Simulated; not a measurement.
# AlCl3H with multiplicity 2: reaction (atom abstraction by a radical)

Wanted: the energy profile along the reaction (atom abstraction by a radical), from relaxed end points and a band of images. Meant to form: H2–Cl5; to break: Al1–H2. The start is a guess near the saddle point, from which both ends are pulled out.

All numbers below are computed with an electronic-structure code (UKS B3LYP/def2-SVP).

### Step 1. The structure to begin with

Bond lengths: Al1–H2 1.810 Å, Al1–Cl3 2.230 Å, Al1–Cl4 2.230 Å. Angles: H2–Al1–Cl3 120.0°, H2–Al1–Cl4 120.0°, Cl3–Al1–Cl4 120.0°.

Coordinates:

```xyz
5

Al    0.0000    0.0000    0.0000
H     0.0000    0.0000    1.8100
Cl    1.9312    0.0000   -1.1150
Cl   -1.9312    0.0000   -1.1150
Cl    0.0000    0.0000    3.4800
```

### Step 2. Pulling towards end A

Springs on the bonds that form and break draw the guess towards this end; the thresholds are loose.

The input, input.yaml:

```yaml
crystal:
  periodic: [false, false, false]
  atoms:
    - { symbol: Al, position_ang: [0.0, 0.0, 0.0] }
    - { symbol: H, position_ang: [0.0, 0.0, 1.81] }
    - { symbol: Cl, position_ang: [1.9312, 0.0, -1.115] }
    - { symbol: Cl, position_ang: [-1.9312, 0.0, -1.115] }
    - { symbol: Cl, position_ang: [0.0, 0.0, 3.48] }
magnetization:
  spin_polarized: true
  initial_magnetization: 1
basis:
  gaussian: { orbitals: def2-SVP }
hamiltonian:
  xc: b3lyp
relax:
  f_tol: 0.15
  max_steps: 25
  restrain:
    - { distance: [1, 4], at: 2.57, k: 30.0 }
    - { distance: [0, 1], at: 1.56, k: 30.0 }
```

On the command line:

```sh
$ dft run input.yaml --threads 2 --pin off --max-ram 3072MiB --backend cpu --events-out ev --progress --plain --runs-dir out
```

Output:

```text
Warning: RAYON_NUM_THREADS=2 ignored (pool sized by the plan → 2); use --threads N
The last accepted step is kept in <dir> (removed where the run ends without a failure and the disk answers)
Engine: dft, x86_64-unknown-linux-gnu
Functional definition: B3LYP
  parameter a0 = 0.2
  parameter ax = 0.72
  parameter ac = 0.81
  exchange = (1 - a0 - ax)*slater_x + ax*b88_x + a0*exact_x
  correlation = (1 - ac)*vwn_rpa_c + ac*lyp_c
742 factors; integrals over basis functions are off by at most 3.5e-4 eV
mean field evaluation 1: about -44169.6298 eV, gradient 1.5e1 eV
mean field evaluation 2: about -44168.0886 eV, gradient 2.2e1 eV
mean field evaluation 4: about -44171.0609 eV, gradient 5.6e-1 eV
mean field evaluation 8: about -44171.0651 eV, gradient 2.2e-2 eV
mean field evaluation 16: about -44170.9085 eV, gradient 1.8e0 eV
mean field -44171.06511717 eV, -1623.2567028328 hartree, gradient 6.4e-5 eV, S^2 0.755346; 1 other end points of the search recorded, 0 dependent functions left out
the calculation of the forces begins
reference -44171.06536288 eV, -1623.2567118623 hartree; 33, 32 occupied and 44, 45 virtual orbitals, 742 factors
relax step   1: F+E_penalty+E_count = -44171.06511717 eV  Δ(F+E_penalty+E_count) = +0.000e0 eV  max|allowed force component| = 1.509e0 eV/Å  E_restraint = 13.08750000 eV  max|allowed force component, restraints' pulls added| = 3.389e1 eV/Å  Δτ_max = 0.0000 Å  (33 SCF iters, accepted)
  distance H 1 - Cl 4 = 1.6700 Å
  distance Al 0 - H 1 = 1.8100 Å
these checks for a lower state are left out or cut short: starts, cluster_reference, orbital_swaps, neighbouring_geometries, increment
742 factors; integrals over basis functions are off by at most 1.7e-4 eV
mean field -44170.99232341 eV, -1623.2540277114 hartree, gradient 1.5e-5 eV, S^2 0.753126; 0 other end points of the search recorded, 0 dependent functions left out
the calculation of the forces begins
reference -44170.99257138 eV, -1623.2540368240 hartree; 33, 32 occupied and 44, 45 virtual orbitals, 742 factors
relax step   2: F+E_penalty+E_count = -44170.99232341 eV  Δ(F+E_penalty+E_count) = +7.279e-2 eV  max|allowed force component| = 1.412e0 eV/Å  E_restraint = 4.26368621 eV  max|allowed force component, restraints' pulls added| = 1.746e1 eV/Å  Δτ_max = 0.1950 Å  (39 SCF iters, accepted)
  distance H 1 - Cl 4 = 2.0400 Å
  distance Al 0 - H 1 = 1.6179 Å
these checks for a lower state are left out or cut short: starts, cluster_reference, orbital_swaps, neighbouring_geometries, increment
742 factors; integrals over basis functions are off by at most 1.6e-4 eV
mean field evaluation 32: about -44170.9262 eV, gradient 3.7e-5 eV
mean field -44170.92615699 eV, -1623.2515961403 hartree, gradient 9.7e-7 eV, S^2 0.752137; 0 other end points of the search recorded, 0 dependent functions left out
the calculation of the forces begins
reference -44170.92640541 eV, -1623.2516052695 hartree; 33, 32 occupied and 44, 45 virtual orbitals, 742 factors
relax step   3: F+E_penalty+E_count = -44170.92615699 eV  Δ(F+E_penalty+E_count) = +6.617e-2 eV  max|allowed force component| = 1.692e0 eV/Å  E_restraint = 0.40327363 eV  max|allowed force component, restraints' pulls added| = 5.196e0 eV/Å  Δτ_max = 0.2000 Å  (66 SCF iters, accepted)
  distance H 1 - Cl 4 = 2.4076 Å
  distance Al 0 - H 1 = 1.5829 Å
these checks for a lower state are left out or cut short: starts, cluster_reference, orbital_swaps, neighbouring_geometries, increment
743 factors; integrals over basis functions are off by at most 1.6e-4 eV
mean field -44171.03346762 eV, -1623.2555397331 hartree, gradient 4.5e-6 eV, S^2 0.751930; 0 other end points of the search recorded, 0 dependent functions left out
the calculation of the forces begins
reference -44171.03372096 eV, -1623.2555490431 hartree; 33, 32 occupied and 44, 45 virtual orbitals, 743 factors
relax step   4: F+E_penalty+E_count = -44171.03346762 eV  Δ(F+E_penalty+E_count) = -1.073e-1 eV  max|allowed force component| = 3.648e-1 eV/Å  E_restraint = 0.00042995 eV  max|allowed force component, restraints' pulls added| = 3.019e-1 eV/Å  Δτ_max = 0.1939 Å  (58 SCF iters, accepted)
  distance H 1 - Cl 4 = 2.5652 Å
  distance Al 0 - H 1 = 1.5623 Å
these checks for a lower state are left out or cut short: starts, cluster_reference, orbital_swaps, neighbouring_geometries, increment
743 factors; integrals over basis functions are off by at most 1.6e-4 eV
mean field evaluation 64: about -44171.0390 eV, gradient 4.7e-6 eV
mean field -44171.03898941 eV, -1623.2557426553 hartree, gradient 4.7e-6 eV, S^2 0.751931; 0 other end points of the search recorded, 0 dependent functions left out
the calculation of the forces begins
reference -44171.03924209 eV, -1623.2557519409 hartree; 33, 32 occupied and 44, 45 virtual orbitals, 743 factors
relax step   5: F+E_penalty+E_count = -44171.03898941 eV  Δ(F+E_penalty+E_count) = -5.522e-3 eV  max|allowed force component| = 3.417e-1 eV/Å  E_restraint = 0.00085609 eV  max|allowed force component, restraints' pulls added| = 1.233e-1 eV/Å  Δτ_max = 0.0295 Å  (52 SCF iters, accepted)
  distance H 1 - Cl 4 = 2.5636 Å
  distance Al 0 - H 1 = 1.5640 Å
743 factors; integrals over basis functions are off by at most 1.6e-4 eV
mean field evaluation 96: about -44171.0286 eV, gradient 1.1e0 eV
mean field -44171.03898941 eV, -1623.2557426553 hartree, gradient 4.7e-6 eV, S^2 0.751931; 5 other end points of the search recorded, 0 dependent functions left out
the calculation of the forces begins
reference -44171.03924209 eV, -1623.2557519409 hartree; 33, 32 occupied and 44, 45 virtual orbitals, 743 factors
Total energy: -44171.03924209 eV, -1623.2557519409 hartree
Atom 0 at     0.037716    -0.003721    -0.111345 Å, force    -0.022453     0.004734    -0.175829 eV/Å
Atom 1 at     0.096768    -0.016433     1.451451 Å, force     0.015648    -0.001668     0.341714 eV/Å
Atom 2 at     1.820103     0.005460    -1.223163 Å, force    -0.123346    -0.000908     0.038458 eV/Å
Atom 3 at    -1.834279     0.005369    -1.062624 Å, force     0.116286    -0.000749     0.007564 eV/Å
Atom 4 at    -0.120308     0.009325     4.005681 Å, force     0.013864    -0.001409    -0.211908 eV/Å
Dipole moment:     0.019882    -0.002756    -0.027814 e Å
```

Wall time 18 s (2 threads of AMD EPYC 7R32 (Zen 2), shared host); peak memory 0.27 GiB.

Relaxation path:

| step | energy from step 1 (eV) | largest force component (eV/Å) |
| --- | --- | --- |
| 1 | 0.0000 | 1.5091 |
| 2 | 0.0728 | 1.4123 |
| 3 | 0.1390 | 1.6920 |
| 4 | 0.0316 | 0.3648 |
| 5 | 0.0261 | 0.3417 |

Step 1 is the start. Energies and forces in the table leave out the springs, which the log lists apart; the run stops on the force with the springs' pull added.

After: Bond lengths: Al1–H2 1.564 Å, Al1–Cl3 2.101 Å, Al1–Cl4 2.100 Å. Angles: H2–Al1–Cl3 119.8°, H2–Al1–Cl4 119.1°, Cl3–Al1–Cl4 121.1°.

### Step 3. End point A

It starts where the restrained run ended.

The input, input.yaml:

```yaml
crystal:
  periodic: [false, false, false]
  atoms:
    - { symbol: Al, position_ang: [0.037716, -0.003721, -0.111345] }
    - { symbol: H, position_ang: [0.096768, -0.016433, 1.451451] }
    - { symbol: Cl, position_ang: [1.820103, 0.00546, -1.223163] }
    - { symbol: Cl, position_ang: [-1.834279, 0.005369, -1.062624] }
    - { symbol: Cl, position_ang: [-0.120308, 0.009325, 4.005681] }
magnetization:
  spin_polarized: true
  initial_magnetization: 1
basis:
  gaussian: { orbitals: def2-SVP }
hamiltonian:
  xc: b3lyp
relax:
  f_tol: 0.03
  max_steps: 50
```

On the command line:

```sh
$ dft run input.yaml --threads 2 --pin off --max-ram 3072MiB --backend cpu --events-out ev --progress --plain --runs-dir out
```

Output, shortened:

```text
Warning: RAYON_NUM_THREADS=2 ignored (pool sized by the plan → 2); use --threads N
[...]
Functional definition: B3LYP
[...]
733 factors; integrals over basis functions are off by at most 6.1e-4 eV
[...]
mean field -44171.03899415 eV, -1623.2557428294 hartree, gradient 2.9e-7 eV, S^2 0.751931; 4 other end points of the search recorded, 0 dependent functions left out
[...]
relax step  25: F+E_penalty+E_count = -44171.71803133 eV  Δ(F+E_penalty+E_count) = -9.583e-3 eV  max|allowed force component| = 1.245e0 eV/Å  Δτ_max = 0.1960 Å  (28 SCF iters, accepted)
[...]
relax step  31: F+E_penalty+E_count = -44171.81678714 eV  Δ(F+E_penalty+E_count) = -3.171e-3 eV  max|allowed force component| = 1.627e-1 eV/Å  Δτ_max = 0.0407 Å  (24 SCF iters, accepted)
relax step  32: F+E_penalty+E_count = -44171.82580029 eV  Δ(F+E_penalty+E_count) = -9.013e-3 eV  max|allowed force component| = 3.157e-2 eV/Å  Δτ_max = 0.1607 Å  (26 SCF iters, accepted)
```

### Step 4. More of the same log: end point A relaxed

Output, continued, shortened:

```text
relax step  33: F+E_penalty+E_count = -44171.83125362 eV  Δ(F+E_penalty+E_count) = -5.453e-3 eV  max|allowed force component| = 2.056e-1 eV/Å  Δτ_max = 0.1738 Å  (26 SCF iters, accepted)
[...]
relax step  36: F+E_penalty+E_count = -44171.84865561 eV  Δ(F+E_penalty+E_count) = -7.027e-3 eV  max|allowed force component| = 1.813e-1 eV/Å  Δτ_max = 0.1000 Å  (26 SCF iters, accepted)
[...]
Atom 1 at     0.823678     0.205335     2.193104 Å, force    -0.016110    -0.006225    -0.000529 eV/Å
Atom 2 at     1.680931     0.201708    -0.260741 Å, force     0.000389    -0.001287    -0.003246 eV/Å
Atom 3 at    -1.872994     0.550924    -1.040025 Å, force     0.000568    -0.000759     0.000791 eV/Å
Atom 4 at    -0.344603    -0.268786     2.513579 Å, force     0.011513     0.004836     0.001963 eV/Å
Dipole moment:     0.120511    -0.212590     0.372976 e Å
```

Run time: 90 s. Hardware: 2 threads of AMD EPYC 7R32 (Zen 2), shared host; peak memory 0.26 GiB.

Step by step, one in 2:

| step | energy from step 1 (eV) | largest force component (eV/Å) |
| --- | --- | --- |
| 1 | 0.0000 | 0.3417 |
| 3 | -0.0939 | 0.3354 |
| 5 | -0.2672 | 0.8083 |
| 7 | -0.5493 | 0.4524 |
| 9 | -0.5785 | 0.3263 |
| 11 | -0.6024 | 0.0858 |
| 13 | -0.6069 | 0.0432 |
| 15 | -0.6126 | 0.0467 |
| 17 | -0.6160 | 0.0488 |
| 19 | -0.6181 | 0.1152 |
| 21 | -0.6254 | 0.1636 |
| 23 | -0.6503 | 0.1625 |
| 25 | -0.6790 | 1.2446 |
| 27 | -0.7659 | 0.3915 |
| 29 | -0.7724 | 0.0697 |
| 31 | -0.7778 | 0.1627 |
| 33 | -0.7923 | 0.2056 |
| 35 | -0.8026 | 0.0639 |
| 37 | -0.8126 | 0.7539 |
| 39 | -0.8296 | 0.4045 |
| 41 | -0.8495 | 0.0478 |
| 43 | -0.8545 | 0.0556 |
| 45 | -0.8578 | 0.0161 |

Step 1 is the start. 7 steps were tried and not accepted (8, 16, 18, 28, 34, 38, 42; marked x where the table lists them).

After: Bond lengths: Al1–Cl3 2.162 Å, Al1–Cl4 2.130 Å, H2–Cl5 1.301 Å. Angles: Cl3–Al1–Cl4 116.8°.

Pairs that crossed the distance rule for bonds on the way: came closer H2–Cl5; moved apart Al1–H2.

### Step 5. Pulling towards end B

Springs on the bonds that form and break draw the guess towards this end; the thresholds are loose.

The input, input.yaml:

```yaml
crystal:
  periodic: [false, false, false]
  atoms:
    - { symbol: Al, position_ang: [0.0, 0.0, 0.0] }
    - { symbol: H, position_ang: [0.0, 0.0, 1.81] }
    - { symbol: Cl, position_ang: [1.9312, 0.0, -1.115] }
    - { symbol: Cl, position_ang: [-1.9312, 0.0, -1.115] }
    - { symbol: Cl, position_ang: [0.0, 0.0, 3.48] }
magnetization:
  spin_polarized: true
  initial_magnetization: 1
basis:
  gaussian: { orbitals: def2-SVP }
hamiltonian:
  xc: b3lyp
relax:
  f_tol: 0.15
  max_steps: 25
  restrain:
    - { distance: [1, 4], at: 1.37, k: 30.0 }
    - { distance: [0, 1], at: 2.76, k: 30.0 }
output:
  orbitals: {}
```

On the command line:

```sh
$ dft run input.yaml --threads 2 --pin off --max-ram 3072MiB --backend cpu --events-out ev --progress --plain --runs-dir out
```

Output:

```text
Warning: RAYON_NUM_THREADS=2 ignored (pool sized by the plan → 2); use --threads N
The last accepted step is kept in <dir> (removed where the run ends without a failure and the disk answers)
Engine: dft, x86_64-unknown-linux-gnu
Functional definition: B3LYP
  parameter a0 = 0.2
  parameter ax = 0.72
  parameter ac = 0.81
  exchange = (1 - a0 - ax)*slater_x + ax*b88_x + a0*exact_x
  correlation = (1 - ac)*vwn_rpa_c + ac*lyp_c
742 factors; integrals over basis functions are off by at most 3.5e-4 eV
mean field evaluation 1: about -44169.6298 eV, gradient 1.5e1 eV
mean field evaluation 2: about -44168.0886 eV, gradient 2.2e1 eV
mean field evaluation 4: about -44171.0609 eV, gradient 5.6e-1 eV
mean field evaluation 8: about -44171.0651 eV, gradient 2.2e-2 eV
mean field evaluation 16: about -44170.9085 eV, gradient 1.8e0 eV
mean field -44171.06511717 eV, -1623.2567028328 hartree, gradient 6.4e-5 eV, S^2 0.755346; 1 other end points of the search recorded, 0 dependent functions left out
the calculation of the forces begins
reference -44171.06536288 eV, -1623.2567118623 hartree; 33, 32 occupied and 44, 45 virtual orbitals, 742 factors
relax step   1: F+E_penalty+E_count = -44171.06511717 eV  Δ(F+E_penalty+E_count) = +0.000e0 eV  max|allowed force component| = 1.509e0 eV/Å  E_restraint = 14.88750000 eV  max|allowed force component, restraints' pulls added| = 3.811e1 eV/Å  Δτ_max = 0.0000 Å  (33 SCF iters, accepted)
  distance H 1 - Cl 4 = 1.6700 Å
  distance Al 0 - H 1 = 1.8100 Å
these checks for a lower state are left out or cut short: starts, cluster_reference, orbital_swaps, neighbouring_geometries, increment
742 factors; integrals over basis functions are off by at most 7.9e-4 eV
mean field -44171.45043335 eV, -1623.2708629410 hartree, gradient 7.6e-5 eV, S^2 0.752853; 0 other end points of the search recorded, 0 dependent functions left out
the calculation of the forces begins
reference -44171.45068040 eV, -1623.2708720200 hartree; 33, 32 occupied and 44, 45 virtual orbitals, 742 factors
relax step   2: F+E_penalty+E_count = -44171.45043335 eV  Δ(F+E_penalty+E_count) = -3.853e-1 eV  max|allowed force component| = 1.779e0 eV/Å  E_restraint = 5.13609254 eV  max|allowed force component, restraints' pulls added| = 2.157e1 eV/Å  Δτ_max = 0.1949 Å  (30 SCF iters, accepted)
  distance H 1 - Cl 4 = 1.4574 Å
  distance Al 0 - H 1 = 2.1814 Å
these checks for a lower state are left out or cut short: starts, cluster_reference, orbital_swaps, neighbouring_geometries, increment
744 factors; integrals over basis functions are off by at most 3.5e-4 eV
mean field evaluation 32: about -44171.5215 eV, gradient 4.9e-5 eV
mean field -44171.52151991 eV, -1623.2734753241 hartree, gradient 4.9e-5 eV, S^2 0.751656; 0 other end points of the search recorded, 0 dependent functions left out
the calculation of the forces begins
reference -44171.52177013 eV, -1623.2734845194 hartree; 33, 32 occupied and 44, 45 virtual orbitals, 744 factors
relax step   3: F+E_penalty+E_count = -44171.52151991 eV  Δ(F+E_penalty+E_count) = -7.109e-2 eV  max|allowed force component| = 9.585e-1 eV/Å  E_restraint = 0.72037726 eV  max|allowed force component, restraints' pulls added| = 5.085e0 eV/Å  Δτ_max = 0.1947 Å  (29 SCF iters, accepted)
  distance H 1 - Cl 4 = 1.2837 Å
  distance Al 0 - H 1 = 2.5585 Å
these checks for a lower state are left out or cut short: starts, cluster_reference, orbital_swaps, neighbouring_geometries, increment
742 factors; integrals over basis functions are off by at most 1.3e-3 eV
mean field -44171.58163132 eV, -1623.2756843778 hartree, gradient 2.2e-5 eV, S^2 0.751657; 0 other end points of the search recorded, 0 dependent functions left out
the calculation of the forces begins
reference -44171.58188535 eV, -1623.2756937131 hartree; 33, 32 occupied and 44, 45 virtual orbitals, 742 factors
relax step   4: F+E_penalty+E_count = -44171.58163132 eV  Δ(F+E_penalty+E_count) = -6.011e-2 eV  max|allowed force component| = 9.766e-1 eV/Å  E_restraint = 0.01614691 eV  max|allowed force component, restraints' pulls added| = 3.537e-1 eV/Å  Δτ_max = 0.1986 Å  (28 SCF iters, accepted)
  distance H 1 - Cl 4 = 1.3392 Å
  distance Al 0 - H 1 = 2.7486 Å
these checks for a lower state are left out or cut short: starts, cluster_reference, orbital_swaps, neighbouring_geometries, increment
742 factors; integrals over basis functions are off by at most 1.3e-3 eV
mean field -44171.62109041 eV, -1623.2771344725 hartree, gradient 1.5e-5 eV, S^2 0.751614; 0 other end points of the search recorded, 0 dependent functions left out
the calculation of the forces begins
reference -44171.62134258 eV, -1623.2771437394 hartree; 33, 32 occupied and 44, 45 virtual orbitals, 742 factors
relax step   5: F+E_penalty+E_count = -44171.62109041 eV  Δ(F+E_penalty+E_count) = -3.946e-2 eV  max|allowed force component| = 9.952e-1 eV/Å  E_restraint = 0.01510860 eV  max|allowed force component, restraints' pulls added| = 1.006e-1 eV/Å  Δτ_max = 0.1066 Å  (28 SCF iters, accepted)
  distance H 1 - Cl 4 = 1.3383 Å
  distance Al 0 - H 1 = 2.7602 Å
742 factors; integrals over basis functions are off by at most 1.3e-3 eV
mean field evaluation 64: about -44171.6211 eV, gradient 4.0e-5 eV
mean field -44171.62109041 eV, -1623.2771344725 hartree, gradient 1.5e-5 eV, S^2 0.751614; 1 other end points of the search recorded, 0 dependent functions left out
the calculation of the forces begins
reference -44171.62134258 eV, -1623.2771437394 hartree; 33, 32 occupied and 44, 45 virtual orbitals, 742 factors
Total energy: -44171.62134258 eV, -1623.2771437394 hartree
Atom 0 at    -0.000000     0.000000    -0.355429 Å, force     0.000000     0.000000     0.023840 eV/Å
Atom 1 at     0.000000    -0.000000     2.404801 Å, force    -0.000000     0.000000     0.956024 eV/Å
Atom 2 at     1.862202     0.000000    -1.366218 Å, force    -0.100638    -0.000000     0.007672 eV/Å
Atom 3 at    -1.862202     0.000000    -1.366218 Å, force     0.100638    -0.000000     0.007672 eV/Å
Atom 4 at    -0.000000     0.000000     3.743065 Å, force    -0.000000    -0.000000    -0.995208 eV/Å
Dipole moment:     0.000000    -0.000000    -0.136925 e Å
```

Run time: 12 s. Hardware: 2 threads of AMD EPYC 7R32 (Zen 2), shared host; peak memory 0.24 GiB.

Relaxation path:

| step | energy from step 1 (eV) | largest force component (eV/Å) |
| --- | --- | --- |
| 1 | 0.0000 | 1.5091 |
| 2 | -0.3853 | 1.7785 |
| 3 | -0.4564 | 0.9585 |
| 4 | -0.5165 | 0.9766 |
| 5 | -0.5560 | 0.9952 |

Step 1 is the start. Energies and forces in the table leave out the springs, which the log lists apart; the run stops on the force with the springs' pull added.

After: Bond lengths: Al1–Cl3 2.119 Å, Al1–Cl4 2.119 Å, H2–Cl5 1.338 Å. Angles: Cl3–Al1–Cl4 123.0°.

Pairs that crossed the distance rule for bonds on the way: came closer H2–Cl5; moved apart Al1–H2.

### Step 6. End point B

It starts where the restrained run ended.

The input, input.yaml:

```yaml
crystal:
  periodic: [false, false, false]
  atoms:
    - { symbol: Al, position_ang: [0.0, 0.0, -0.355429] }
    - { symbol: H, position_ang: [0.0, 0.0, 2.404801] }
    - { symbol: Cl, position_ang: [1.862202, 0.0, -1.366218] }
    - { symbol: Cl, position_ang: [-1.862202, 0.0, -1.366218] }
    - { symbol: Cl, position_ang: [0.0, 0.0, 3.743065] }
magnetization:
  spin_polarized: true
  initial_magnetization: 1
basis:
  gaussian: { orbitals: def2-SVP }
hamiltonian:
  xc: b3lyp
relax:
  f_tol: 0.03
  max_steps: 50
output:
  orbitals: {}
```

On the command line:

```sh
$ dft run input.yaml --threads 2 --pin off --max-ram 3072MiB --backend cpu --events-out ev --progress --plain --runs-dir out
```

Output, shortened:

```text
Warning: RAYON_NUM_THREADS=2 ignored (pool sized by the plan → 2); use --threads N
[...]
Functional definition: B3LYP
[...]
734 factors; integrals over basis functions are off by at most 2.4e-4 eV
[...]
mean field -44171.62108902 eV, -1623.2771344214 hartree, gradient 4.0e-5 eV, S^2 0.751614; 0 other end points of the search recorded, 0 dependent functions left out
[...]
Atom 0 at     0.000000    -0.000000    -0.307232 Å, force    -0.000000    -0.000000     0.000644 eV/Å
Atom 1 at    -0.000000     0.000000     2.376351 Å, force     0.000000     0.000000     0.009042 eV/Å
Atom 2 at     1.841883    -0.000000    -1.343898 Å, force     0.000052     0.000000    -0.001198 eV/Å
Atom 3 at    -1.841883    -0.000000    -1.343898 Å, force    -0.000052     0.000000    -0.001198 eV/Å
Atom 4 at     0.000000    -0.000000     3.678678 Å, force     0.000000    -0.000000    -0.007291 eV/Å
Dipole moment:     0.000000    -0.000000    -0.103490 e Å
```

Wall time 13 s (2 threads of AMD EPYC 7R32 (Zen 2), shared host); peak memory 0.24 GiB.

Step by step:

| step | energy from step 1 (eV) | largest force component (eV/Å) |
| --- | --- | --- |
| 1 | 0.0000 | 0.9952 |
| 2 | -0.0159 | 0.1258 |
| 3 | -0.0199 | 0.2270 |
| 4 | -0.0218 | 0.1017 |
| 5x | -0.0216 | 0.0800 |
| 6 | -0.0220 | 0.0090 |

Step 1 is the start. 1 step was tried and not accepted (5; marked x where the table lists them).

After: Bond lengths: Al1–Cl3 2.114 Å, Al1–Cl4 2.114 Å, H2–Cl5 1.302 Å. Angles: Cl3–Al1–Cl4 121.3°.

(Continued in part 2 of 3.)
